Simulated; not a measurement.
# Al3GaSb4: one candidate of a structure search

Aim: relax a trial structure of Al3GaSb4 and see where it ends.

Method: DFT PBE, scalar-relativistic, plane waves, PAW.

**1. The structure to begin with**

The structure is trigonal, space group P3m1 (No. 156). Conventional cell: a = 4.020 Å, b = 4.020 Å, c = 13.274 Å, α = 90.00°, β = 90.00°, γ = 120.00°. Al (site symmetry 3m) has 4 Sb at 2.47 to 2.48 Å in its first shell of neighbours. Ga (site symmetry 3m) is surrounded by 4 Sb at 2.47 to 2.48 Å. Sb (site symmetry 3m) has 4 Al at 2.47 to 2.48 Å in its first shell of neighbours. Sb (site symmetry 3m) is surrounded by 3 Ga at 2.47 Å and 1 Al at 2.48 Å. Sb (site symmetry 3m) is surrounded by 3 Al at 2.47 Å and 1 Ga at 2.48 Å.

As a file:

```
Al Ga Sb
1.0
     4.02015    0.00000    0.00000
    -2.01008    3.48156    0.00000
     0.00000    0.00000   13.27416
Al Ga Sb
3 1 4
Direct
  0.66667 0.33333 0.25034
  0.66667 0.33333 0.75034
  0.33333 0.66667 0.50034
  0.33333 0.66667 0.00034
  0.66667 0.33333 0.43711
  0.66667 0.33333 0.93711
  0.33333 0.66667 0.18711
  0.33333 0.66667 0.68711
```

The start is an ordering of an alloy on its end members' structure types: elements ordered on the sites of the GaSb type, Al/Ga on Ga (P3m1, No. 156).

**2. The guess as it stands, on a coarse mesh**

input.yaml

```yaml
crystal:
  lattice:
    - [4.02015413, 0.0, 0.0]
    - [-2.01007707, 3.4815556, 0.0]
    - [0.0, 0.0, 13.27415579]
  atoms:
    - { symbol: Al, position: [0.66666667, 0.33333333, 0.25034153] }
    - { symbol: Al, position: [0.66666667, 0.33333333, 0.75034153] }
    - { symbol: Al, position: [0.33333333, 0.66666667, 0.50034153] }
    - { symbol: Ga, position: [0.33333333, 0.66666667, 0.00034153] }
    - { symbol: Sb, position: [0.66666667, 0.33333333, 0.43710846] }
    - { symbol: Sb, position: [0.66666667, 0.33333333, 0.93710846] }
    - { symbol: Sb, position: [0.33333333, 0.66666667, 0.18710846] }
    - { symbol: Sb, position: [0.33333333, 0.66666667, 0.68710846] }
basis:
  ecutwfc: 420
kpoints:
  mp_grid: { grid: [6, 6, 2] }
hamiltonian:
  xc: pbe
scf:
  occupations: { method: gaussian, width: 0.1 }
  lower_state_search: "off"
output:
  forces: true
  stress: true
  eigenvalues: true
```

Command:

```sh
$ dft run input.yaml --threads 1 --pin off --max-ram 2560MiB --backend cpu --events-out ev --progress --plain --runs-dir out
```

Log, shortened:

```text
[...]
SCF converged after 8 iterations
Free energy (F): -31331.711824 eV
[...]
E sigma→0 (E₀):  -31331.711824 eV
Entropy (-TS):   -0.000000 eV (-0.000 meV/atom)
Fermi energy:    9.892378 eV
[...]
--- Forces (eV/Å), atoms counted from 1 ---
  atom   1  Al     0.00000000     0.00000000     0.02789289
  atom   2  Al     0.00000000     0.00000000     0.05450874
  atom   3  Al    -0.00000000    -0.00000000     0.07904845
  atom   4  Ga    -0.00000000    -0.00000000     0.12932649
  atom   5  Sb     0.00000000     0.00000000    -0.07946927
  atom   6  Sb     0.00000000     0.00000000     0.00600233
  atom   7  Sb    -0.00000000    -0.00000000    -0.14873182
  atom   8  Sb    -0.00000000    -0.00000000    -0.06858101
[...]
--- Stress (GPa, compression-positive) ---
       22.288725      -0.000000      -0.000000
       -0.000000      22.288725      -0.000000
       -0.000000      -0.000000      22.156707
  P = ⅓ Tr σ = 22.2447 GPa (222.447 kbar)
--- Band table (eV; the first three rows and the last of 14) ---
[...]
```

Wall time 19 s (1 thread of Intel Xeon at 2.50GHz (Skylake/Cascade Lake), shared host); peak memory 0.45 GiB.

From the probe: pressure 22.2 GPa, largest force 0.15 eV/Å, gap on this mesh 0.66 eV. A cheap, loose relaxation comes first.

**3. Coarse relaxation**

input.yaml, as its differences from that of step 2:

```diff
@@ -27 +27,6 @@
   eigenvalues: true
+relax:
+  adjacent_minimum: "off"
+  f_tol: 0.04
+  max_steps: 70
+  cell: { stress_tol: 0.4 }
```

Command:

```sh
$ dft run input.yaml --threads 1 --pin off --max-ram 2560MiB --backend cpu --events-out ev --progress --plain --runs-dir out
```

Log:

```text
Warning: RAYON_NUM_THREADS=1 ignored (pool sized by the plan → 1); use --threads N
Engine: dft, x86_64-unknown-linux-gnu
Pseudopotentials: kind: paw
Pseudopotential: Al, paw, valence charge 3, recommended cutoff 420 eV (normal), Al.paw
Pseudopotential: Ga, paw, valence charge 13, recommended cutoff 420 eV (normal), Ga.paw
Pseudopotential: Sb, paw, valence charge 15, recommended cutoff 420 eV (normal), Sb.paw
Functional definition: PBE
  parameter kappa = 0.804
  parameter beta = 0.06672455060314922
  exchange = pbe_x(kappa = kappa, mu = beta*pi^2/3)
  correlation = pbe_c(beta = beta)
Crystal: 8 atoms, lattice volume = 185.790 Å³
Basis set: ecut = 420 eV, 3645 PW (Γ), exchange–correlation on 54×54×180 points (8 copies of the dense FFT grid, shifted against one another)
Bands: 50, of which v1, the nominal top of the filled ones, is band 41 counted from 1 (40 counted from 0)
Symmetry: 6 space group operations
Space group: P3m1 (ITA 156), of the structure as read, at distance tolerance 5.7e-5 Å
k-points: 14 of 72 (time reversal used)
Non-local potential: Al, projectors of the file, l = 0: 2, l = 1: 2, l = 2: 1
Non-local potential: Ga, projectors of the file, l = 0: 2, l = 1: 2, l = 2: 3, l = 3: 1
Non-local potential: Sb, projectors of the file, l = 0: 2, l = 1: 2, l = 2: 2, l = 3: 2
PAW form: soft (Blöchl's): semilocal exchange-correlation on the pseudo side does not see the compensation charge
PAW one-centre angular grid: Al, 110 points (default); XC on 64 Gauss nodes
PAW one-centre angular grid: Ga, 590 points (default); XC on 64 Gauss nodes
PAW one-centre angular grid: Sb, 590 points (default); XC on 64 Gauss nodes
Initial density: superposition of atomic densities (neutral atoms: chi_scale 0, normalization atom), corrected by the library's trained network
Initial wavefunctions: pseudopotential atomic-orbital guess
Functional: x = pbe(κ = 0.804, μ = 0.2195149727645171), c = pbe(β = 0.06672455060314922)
SCF iter   1: F=—  HF=-31331.717877 eV  |F-HF|=—  |Δ(HF+E_count)|=         —  Δρ=1.17e-3  dr2=7.40e-3  ethr=1.77e-3  ⟨swp⟩=9.5  Hψ=3085  notcnv=0
preconditioner: auto → Resta (q_TF=auto, 2.381 Å⁻¹)  ε∞=3.7  [insulator: Δε(μ)=0.659 eV  Ē_g=10.803 eV  σ=0.100 eV  W_gap=1.00  n_scr=52 (ndim 8)  ℏωp=17.7 eV  f_vac=0.010  D(μ)=0.00/eV (n_scr^D=0)  ε∞_Penn≈3.7]
SCF iter   2: F=—  HF=-31331.711784 eV  |F-HF|=—  |Δ(HF+E_count)|=   6.09e-3  Δρ=8.78e-4  dr2=1.54e-3  ethr=9.03e-6  ⟨swp⟩=2.1  Hψ=1388  notcnv=0
SCF iter   3: F=—  HF=-31331.711594 eV  |F-HF|=—  |Δ(HF+E_count)|=   1.90e-4  Δρ=4.22e-4  dr2=3.82e-4  ethr=1.88e-6  ⟨swp⟩=3.0  Hψ=1431  notcnv=0
SCF iter   4: F=—  HF=-31331.711748 eV  |F-HF|=—  |Δ(HF+E_count)|=   1.54e-4  Δρ=1.44e-4  dr2=4.34e-5  ethr=4.66e-7  ⟨swp⟩=2.0  Hψ=1172  notcnv=0
SCF iter   5: F=—  HF=-31331.711814 eV  |F-HF|=—  |Δ(HF+E_count)|=   6.60e-5  Δρ=7.30e-5  dr2=1.12e-5  ethr=5.30e-8  ⟨swp⟩=2.0  Hψ=961  notcnv=0
SCF iter   6: F=—  HF=-31331.711823 eV  |F-HF|=—  |Δ(HF+E_count)|=   9.39e-6  Δρ=1.73e-5  dr2=1.03e-6  ethr=1.36e-8  ⟨swp⟩=2.9  Hψ=1229  notcnv=0
SCF iter   7: F=—  HF=-31331.711824 eV  |F-HF|=—  |Δ(HF+E_count)|=   1.35e-6  Δρ=7.01e-6  dr2=2.79e-7  ethr=1.26e-9  ⟨swp⟩=2.0  Hψ=1130  notcnv=0
SCF iter   8: F=-31331.711824 eV  HF=-31331.711824 eV  |F-HF|=5.87e-9  |Δ(HF+E_count)|=   4.69e-8  Δρ=1.80e-6  dr2=7.30e-9  ethr=1.22e-10  ⟨swp⟩=11.3  Hψ=2907  notcnv=0
SCF 1 converged in 8 iterations: F = -31331.711824 eV  dr2 = 7.30e-9
relax step   1: F+E_penalty+E_count = -31331.71182443 eV  Δ(F+E_penalty+E_count) = +0.000e0 eV  max|allowed force component| = 1.487e-1 eV/Å  Δτ_max = 0.0000 Å  P = +22.245 GPa  Ω = 185.790 Å³  (8 SCF iters, dr2 threshold 1.00e-7 eV, accepted)
Crystal: 8 atoms, lattice volume = 214.229 Å³
Basis set: ecut = 420 eV, 4145 PW (Γ), exchange–correlation on 54×54×180 points (8 copies of the dense FFT grid, shifted against one another)
Initial density: handed on by an earlier stage of this run
Initial wavefunctions: those handed on with the density
iter 1 solved again at ethr=1.01e-4 eV; its pass at ethr=3.10e-3 eV (dr2=8.24e-2 eV) is discarded
SCF iter   1: F=—  HF=-31334.182449 eV  |F-HF|=—  |Δ(HF+E_count)|=         —  Δρ=5.28e-3  dr2=8.25e-2  ethr=1.01e-4  ⟨swp⟩=1.0  Hψ=4437  notcnv=0
preconditioner: auto → Resta (q_TF=auto, 2.325 Å⁻¹)  ε∞=3.6  [insulator: Δε(μ)=0.762 eV  Ē_g=10.253 eV  σ=0.100 eV  W_gap=1.00  n_scr=52 (ndim 8)  ℏωp=16.4 eV  f_vac=0.044  D(μ)=0.00/eV (n_scr^D=0)  ε∞_Penn≈3.6]
SCF iter   2: F=—  HF=-31334.175048 eV  |F-HF|=—  |Δ(HF+E_count)|=   7.40e-3  Δρ=3.21e-3  dr2=3.21e-2  ethr=1.01e-4  ⟨swp⟩=1.1  Hψ=702  notcnv=0
SCF iter   3: F=—  HF=-31334.179630 eV  |F-HF|=—  |Δ(HF+E_count)|=   4.58e-3  Δρ=7.75e-4  dr2=4.00e-3  ethr=3.91e-5  ⟨swp⟩=2.0  Hψ=896  notcnv=0
SCF iter   4: F=—  HF=-31334.180755 eV  |F-HF|=—  |Δ(HF+E_count)|=   1.12e-3  Δρ=3.73e-4  dr2=5.22e-4  ethr=4.88e-6  ⟨swp⟩=2.0  Hψ=991  notcnv=0
SCF iter   5: F=—  HF=-31334.181404 eV  |F-HF|=—  |Δ(HF+E_count)|=   6.49e-4  Δρ=2.01e-4  dr2=1.33e-4  ethr=6.37e-7  ⟨swp⟩=2.0  Hψ=994  notcnv=0
SCF iter   6: F=—  HF=-31334.181481 eV  |F-HF|=—  |Δ(HF+E_count)|=   7.72e-5  Δρ=7.39e-5  dr2=1.58e-5  ethr=1.62e-7  ⟨swp⟩=2.0  Hψ=994  notcnv=0
SCF iter   7: F=—  HF=-31334.181513 eV  |F-HF|=—  |Δ(HF+E_count)|=   3.16e-5  Δρ=2.40e-5  dr2=2.13e-6  ethr=1.93e-8  ⟨swp⟩=2.0  Hψ=1032  notcnv=0
SCF iter   8: F=-31334.181516 eV  HF=-31334.181516 eV  |F-HF|=3.45e-7  |Δ(HF+E_count)|=   3.19e-6  Δρ=7.45e-6  dr2=1.65e-7  ethr=9.76e-10  ⟨swp⟩=9.2  Hψ=3400  notcnv=0
SCF 2 converged in 8 iterations: F = -31334.181516 eV  dr2 = 1.65e-7
relax step   2: F+E_penalty+E_count = -31334.18151623 eV  Δ(F+E_penalty+E_count) = -2.470e0 eV  max|allowed force component| = 2.136e-2 eV/Å  Δτ_max = 0.0046 Å  P = +7.293 GPa  Ω = 214.229 Å³  energy of the carried Pulay correction = -7.349e-3 eV  (8 SCF iters, dr2 threshold 8.00e-7 eV, accepted)
Crystal: 8 atoms, lattice volume = 231.519 Å³
Basis set: ecut = 420 eV, 4529 PW (Γ), exchange–correlation on 54×54×180 points (8 copies of the dense FFT grid, shifted against one another)
iter 1 solved again at ethr=2.71e-5 eV; its pass at ethr=3.10e-3 eV (dr2=2.23e-2 eV) is discarded
SCF iter   1: F=—  HF=-31334.657896 eV  |F-HF|=—  |Δ(HF+E_count)|=         —  Δρ=2.64e-3  dr2=2.21e-2  ethr=2.71e-5  ⟨swp⟩=2.4  Hψ=4397  notcnv=0
preconditioner: auto → Resta (q_TF=auto, 2.295 Å⁻¹)  ε∞=3.5  [insulator: Δε(μ)=0.493 eV  Ē_g=9.950 eV  σ=0.100 eV  W_gap=1.00  n_scr=52 (ndim 8)  ℏωp=15.8 eV  f_vac=0.046  D(μ)=0.00/eV (n_scr^D=0)  ε∞_Penn≈3.5]
SCF iter   2: F=—  HF=-31334.655695 eV  |F-HF|=—  |Δ(HF+E_count)|=   2.20e-3  Δρ=1.61e-3  dr2=9.01e-3  ethr=2.70e-5  ⟨swp⟩=1.0  Hψ=700  notcnv=0
SCF iter   3: F=—  HF=-31334.656494 eV  |F-HF|=—  |Δ(HF+E_count)|=   7.99e-4  Δρ=3.42e-4  dr2=6.30e-4  ethr=1.10e-5  ⟨swp⟩=2.0  Hψ=927  notcnv=0
SCF iter   4: F=—  HF=-31334.656919 eV  |F-HF|=—  |Δ(HF+E_count)|=   4.25e-4  Δρ=2.07e-4  dr2=1.37e-4  ethr=7.68e-7  ⟨swp⟩=2.0  Hψ=1009  notcnv=0
SCF iter   5: F=—  HF=-31334.657019 eV  |F-HF|=—  |Δ(HF+E_count)|=   9.91e-5  Δρ=7.97e-5  dr2=4.86e-5  ethr=1.67e-7  ⟨swp⟩=3.0  Hψ=1090  notcnv=0
SCF iter   6: F=—  HF=-31334.657055 eV  |F-HF|=—  |Δ(HF+E_count)|=   3.69e-5  Δρ=3.08e-5  dr2=5.01e-6  ethr=5.93e-8  ⟨swp⟩=2.0  Hψ=993  notcnv=0
SCF iter   7: F=-31334.657065 eV  HF=-31334.657065 eV  |F-HF|=7.85e-7  |Δ(HF+E_count)|=   9.27e-6  Δρ=1.09e-5  dr2=4.51e-7  ethr=9.76e-10  ⟨swp⟩=7.6  Hψ=3789  notcnv=0
SCF 3 converged in 7 iterations: F = -31334.657065 eV  dr2 = 4.51e-7
relax step   3: F+E_penalty+E_count = -31334.65706550 eV  Δ(F+E_penalty+E_count) = -4.755e-1 eV  max|allowed force component| = 4.039e-2 eV/Å  Δτ_max = 0.0085 Å  P = +1.937 GPa  Ω = 231.519 Å³  energy of the carried Pulay correction = -1.133e-2 eV  (7 SCF iters, dr2 threshold 8.00e-7 eV, accepted)
[... 12 lines left out ...]
relax step   4: F+E_penalty+E_count = -31334.70141341 eV  Δ(F+E_penalty+E_count) = -4.435e-2 eV  max|allowed force component| = 5.878e-2 eV/Å  Δτ_max = 0.0124 Å  P = +0.242 GPa  Ω = 238.562 Å³  energy of the carried Pulay correction = -1.286e-2 eV  (7 SCF iters, dr2 threshold 8.00e-7 eV, accepted)
[... 11 lines left out ...]
relax step   5: F+E_penalty+E_count = -31334.70281312 eV  Δ(F+E_penalty+E_count) = -1.400e-3 eV  max|allowed force component| = 4.081e-2 eV/Å  Δτ_max = 0.0120 Å  P = -0.081 GPa  Ω = 240.086 Å³  energy of the carried Pulay correction = -1.319e-2 eV  (6 SCF iters, dr2 threshold 2.16e-7 eV, accepted)
[... 9 lines left out ...]
relax step   6: F+E_penalty+E_count = -31334.70402319 eV  Δ(F+E_penalty+E_count) = -1.210e-3 eV  max|allowed force component| = 5.754e-4 eV/Å  Δτ_max = 0.0050 Å  P = -0.001 GPa  Ω = 239.700 Å³  energy of the carried Pulay correction = -1.310e-2 eV  (5 SCF iters, dr2 threshold 1.04e-7 eV, accepted)
Basis set: ecut = 420 eV, 4699 PW (Γ), exchange–correlation on 60×60×200 points (8 copies of the dense FFT grid, shifted against one another)
Initial wavefunctions: pseudopotential atomic-orbital guess (no wavefunctions were taken with the density)
iter 1 solved again at ethr=9.19e-7 eV; its pass at ethr=3.10e-3 eV (dr2=7.53e-4 eV) is discarded
SCF iter   1: F=—  HF=-31334.711053 eV  |F-HF|=—  |Δ(HF+E_count)|=         —  Δρ=9.24e-4  dr2=8.99e-5  ethr=9.19e-7  ⟨swp⟩=3.0  Hψ=4421  notcnv=0
preconditioner: auto → Resta (q_TF=auto, 2.282 Å⁻¹)  ε∞=3.5  [insulator: Δε(μ)=0.402 eV  Ē_g=9.829 eV  σ=0.100 eV  W_gap=1.00  n_scr=52 (ndim 8)  ℏωp=15.5 eV  f_vac=0.039  D(μ)=0.01/eV (n_scr^D=0)  ε∞_Penn≈3.5]
SCF iter   2: F=—  HF=-31334.730367 eV  |F-HF|=—  |Δ(HF+E_count)|=   1.93e-2  Δρ=4.72e-4  dr2=2.42e-5  ethr=1.10e-7  ⟨swp⟩=2.1  Hψ=996  notcnv=0
SCF iter   3: F=—  HF=-31334.736341 eV  |F-HF|=—  |Δ(HF+E_count)|=   5.97e-3  Δρ=1.82e-4  dr2=3.45e-6  ethr=2.95e-8  ⟨swp⟩=2.0  Hψ=995  notcnv=0
SCF iter   4: F=—  HF=-31334.737425 eV  |F-HF|=—  |Δ(HF+E_count)|=   1.08e-3  Δρ=1.60e-5  dr2=4.69e-7  ethr=4.21e-9  ⟨swp⟩=2.0  Hψ=995  notcnv=0
SCF iter   5: F=—  HF=-31334.737429 eV  |F-HF|=—  |Δ(HF+E_count)|=   4.31e-6  Δρ=4.81e-6  dr2=1.20e-7  ethr=5.72e-10  ⟨swp⟩=2.0  Hψ=995  notcnv=0
SCF iter   6: F=—  HF=-31334.737430 eV  |F-HF|=—  |Δ(HF+E_count)|=   3.20e-7  Δρ=1.71e-6  dr2=1.55e-8  ethr=1.46e-10  ⟨swp⟩=2.0  Hψ=985  notcnv=0
SCF iter   7: F=-31334.737430 eV  HF=-31334.737430 eV  |F-HF|=6.91e-9  |Δ(HF+E_count)|=   1.95e-8  Δρ=7.44e-7  dr2=3.55e-9  ethr=6.24e-12  ⟨swp⟩=7.1  Hψ=2659  notcnv=0
SCF 7 converged in 7 iterations: F = -31334.737430 eV  dr2 = 3.55e-9
relax step   7: F+E_penalty+E_count = -31334.73742973 eV  Δ(F+E_penalty+E_count) = -3.341e-2 eV  max|allowed force component| = 9.165e-4 eV/Å  Δτ_max = 0.0000 Å  P = +0.222 GPa  Ω = 239.700 Å³  stress off target by 2.23e-1 GPa  SCF on the basis re-selected at this cell (its energy is not comparable with the rows above)  (7 SCF iters)
basis re-selected at this cell: Δ(F+E_penalty+E_count) = -3.341e-2 eV, ΔP = +0.223 GPa vs the last step (what re-selecting the basis moved, of the pressure what is left beyond the Pulay correction that the steps carried, after the strain that the cell walked since its last selection, with what the two solves' SCF thresholds leave and, on support functions, any second-order correction that the steps lacked; it is no measure of the basis error at this ecutwfc). The dense FFT grid was sized anew with the basis: this SCF ran on 30×30×100 points, the steps before it on 27×27×90, so part of this shift can come from that change (see relax.cell in the input reference). This SCF's stress stands 2.23e-1 GPa from its target on what of the cell is left free (relax.cell.stress_tol is 4.00e-1 GPa) and its largest allowed force component is 9.17e-4 eV/Å (relax.f_tol is 4.00e-2 eV/Å): within both
SCF converged after 7 iterations
Free energy (F): -31334.737430 eV
Harris-Foulkes:  -31334.737430 eV  (|F-HF|=6.91e-9)
Internal energy: -31334.737390 eV  (E = F + TS)
E sigma→0 (E₀):  -31334.737410 eV
Entropy (-TS):   -0.000040 eV (-0.005 meV/atom)
Fermi energy:    6.487264 eV
--- Per-component energies (eV) ---
  E_band       = -913.585972
  E_kinetic    = 1009.266206
  E_local      = -10862.518452  (includes V_loc(G=0)·N_el)
  E_nonlocal   = 1909.543727
  E_hartree    = 4983.859578
  E_xc         = -738.232536
  E_vxc        = -525.027986  (∫ρ·V_xc dr)
  E_paw        = -21699.119537  (= ΣΔE_a)
  E_vpaw       = -2412.569177  (= ΣTr[D̂ρ^β])
  E_aug_tail   = -0.000132  (compensation charges beyond the density's cutoff)
  E_ewald      = -5937.536244
  E_smearing   = -0.000040  (= −TS)
  E_closure    = 0.000000  (closes the sum)
  Σ components = -31334.737430   (vs F -31334.737430, Δ=0.00e0)
--- Forces (eV/Å), atoms counted from 1 ---
  atom   1  Al     0.00000000    -0.00000000     0.00026195
  atom   2  Al     0.00000000    -0.00000000     0.00012947
  atom   3  Al    -0.00000000     0.00000000    -0.00004359
  atom   4  Ga    -0.00000000     0.00000000    -0.00041762
  atom   5  Sb     0.00000000    -0.00000000     0.00010477
  atom   6  Sb     0.00000000    -0.00000000     0.00067048
  atom   7  Sb    -0.00000000     0.00000000    -0.00091708
  atom   8  Sb    -0.00000000     0.00000000     0.00020734
  max |Σ_I F_I| component: 4.28e-6 eV/Å
--- Stress (GPa, compression-positive) ---
        0.223098      -0.000000      -0.000000
       -0.000000       0.223098      -0.000000
       -0.000000      -0.000000       0.219684
  P = ⅓ Tr σ = 0.2220 GPa (2.220 kbar)
--- Band table (eV; the first three rows and the last of 14) ---
  k-point 0: bands = ["-22.2207", "-22.2207", "-22.2087", "-22.1977", "-22.1977", "-22.1183", "-22.1038", "-22.1038", "-22.0839", "-22.0839", "-22.0727", "-22.0713", "-22.0676", "-22.0676", "-22.0665", "-22.0665", "-22.0513", "-22.0513", "-22.0499", "-22.0499", "-8.5480", "-8.5302", "-8.5302", "-8.4944", "-8.4944", "-4.5531", "-4.0419", "-3.9222", "-3.1587", "0.6555", "2.5774", "2.8633", "5.1985", "5.1985", "5.6070", "5.6070", "5.6934", "5.6934", "6.1045", "6.2792", "6.2792", "6.6796", "7.3034", "7.7033", "7.8023", "9.0222", "9.0222", "9.3964", "9.6689", "9.6689"]
  k-point 1: bands = ["-22.2207", "-22.2207", "-22.2087", "-22.1977", "-22.1977", "-22.1184", "-22.1039", "-22.1039", "-22.0839", "-22.0839", "-22.0727", "-22.0713", "-22.0676", "-22.0676", "-22.0665", "-22.0665", "-22.0513", "-22.0513", "-22.0499", "-22.0499", "-8.5480", "-8.5302", "-8.5302", "-8.4944", "-8.4944", "-4.4796", "-4.3104", "-3.4976", "-3.4099", "1.1243", "1.4177", "4.4009", "4.6965", "5.2900", "5.2900", "5.3516", "5.3516", "5.9914", "5.9914", "6.1380", "6.1380", "6.8898", "7.3089", "8.0059", "8.3134", "9.1926", "9.1926", "9.2579", "9.2579", "9.5974"]
  k-point 2: bands = ["-22.2209", "-22.2199", "-22.2081", "-22.1979", "-22.1976", "-22.1178", "-22.1042", "-22.1037", "-22.0839", "-22.0830", "-22.0721", "-22.0709", "-22.0677", "-22.0671", "-22.0666", "-22.0659", "-22.0514", "-22.0508", "-22.0501", "-22.0495", "-8.5490", "-8.5315", "-8.5274", "-8.4957", "-8.4942", "-4.3278", "-3.8306", "-3.7202", "-2.9854", "0.7367", "2.3424", "2.6529", "3.7241", "4.3876", "4.5176", "4.5652", "4.7941", "5.2466", "5.3136", "5.7904", "5.9706", "7.7358", "8.1896", "8.4398", "8.4839", "9.3767", "9.5145", "9.6912", "9.7708", "9.9069"]
  k-point 13: bands = ["-22.2196", "-22.2186", "-22.2063", "-22.1981", "-22.1980", "-22.1158", "-22.1048", "-22.1040", "-22.0823", "-22.0818", "-22.0701", "-22.0697", "-22.0666", "-22.0665", "-22.0665", "-22.0651", "-22.0505", "-22.0505", "-22.0494", "-22.0492", "-8.5563", "-8.5299", "-8.5208", "-8.4969", "-8.4953", "-2.7628", "-2.7125", "-2.7118", "-2.6424", "0.1572", "1.0242", "1.0305", "1.0338", "2.6287", "2.6494", "3.5618", "3.6098", "4.1672", "4.2127", "4.2374", "4.2409", "8.6034", "8.7947", "8.7994", "9.1319", "9.1433", "9.2731", "11.4507", "11.4869", "11.4975"]
--- Relaxed structure (6 steps of the walk, 6 accepted, 1 SCFs on fresh bases) ---
  F+E_penalty+E_count = -31334.73742973 eV   max|allowed force component| = 9.165e-4 eV/Å   (the final SCF, on the basis selected at the relaxed cell)
  cell:  # Å, volume = 239.7005 Å³
    - [4.382195731237716, 3.1467225373121264e-9, -1.8091765207510635e-32]
    - [-2.191097868344, 3.795092826034226, 4.2279946733499514e-33]
    - [-5.973723946636069e-32, -1.8369201135905912e-32, 14.413010712604931]
  atoms:
    - { symbol: Al, position: [0.6666666666666666, 0.3333333333333333, 0.24977484029694394] }
    - { symbol: Al, position: [0.6666666666666666, 0.3333333333333333, 0.750159191874778] }
    - { symbol: Al, position: [0.3333333333333333, 0.6666666666666665, 0.5000967676409832] }
    - { symbol: Ga, position: [0.3333333333333333, 0.6666666666666665, 0.00048446968206101017] }
    - { symbol: Sb, position: [0.6666666666666666, 0.3333333333333333, 0.4371315241853036] }
    - { symbol: Sb, position: [0.6666666666666666, 0.3333333333333333, 0.937480814386358] }
    - { symbol: Sb, position: [0.3333333333333333, 0.6666666666666665, 0.1873167503131602] }
    - { symbol: Sb, position: [0.3333333333333333, 0.6666666666666665, 0.6873556016204114] }
```

It took 2.6 min on 1 thread of Intel Xeon at 2.50GHz (Skylake/Cascade Lake), shared host; peak memory 0.52 GiB.

The steps of the relaxation:

```csv
step,E - E(step 1) (eV/cell),largest force component (eV/Å),pressure (GPa),volume (Å³)
1,0.0000,0.1487,22.24,185.79
2,-2.4697,0.0214,7.29,214.23
3,-2.9452,0.0404,1.94,231.52
4,-2.9896,0.0588,0.24,238.56
5,-2.9910,0.0408,-0.08,240.09
6,-2.9922,0.0006,0.00,239.70
7,-3.0256,0.0009,0.22,239.70
```

Step 1 is the start. Step 7 repeats the geometry before it on a plane-wave basis chosen anew for that cell, so its energy need not be comparable with the rows above.

|  | before | after | change |
| --- | --- | --- | --- |
| a (Å) | 4.020 | 4.382 | +9.0 % |
| b (Å) | 4.020 | 4.382 | +9.0 % |
| c (Å) | 13.274 | 14.413 | +8.6 % |
| volume (Å³/atom) | 23.22 | 29.96 | +29.0 % |
| shortest distance (Å) | 2.468 | 2.685 | +8.8 % |
| space group (0.01 Å) | P3m1 | P3m1 | same |

The run keeps the 6 symmetry operations of the start, so it could not have lowered the symmetry.

(Part 1 of 2 ends here.)
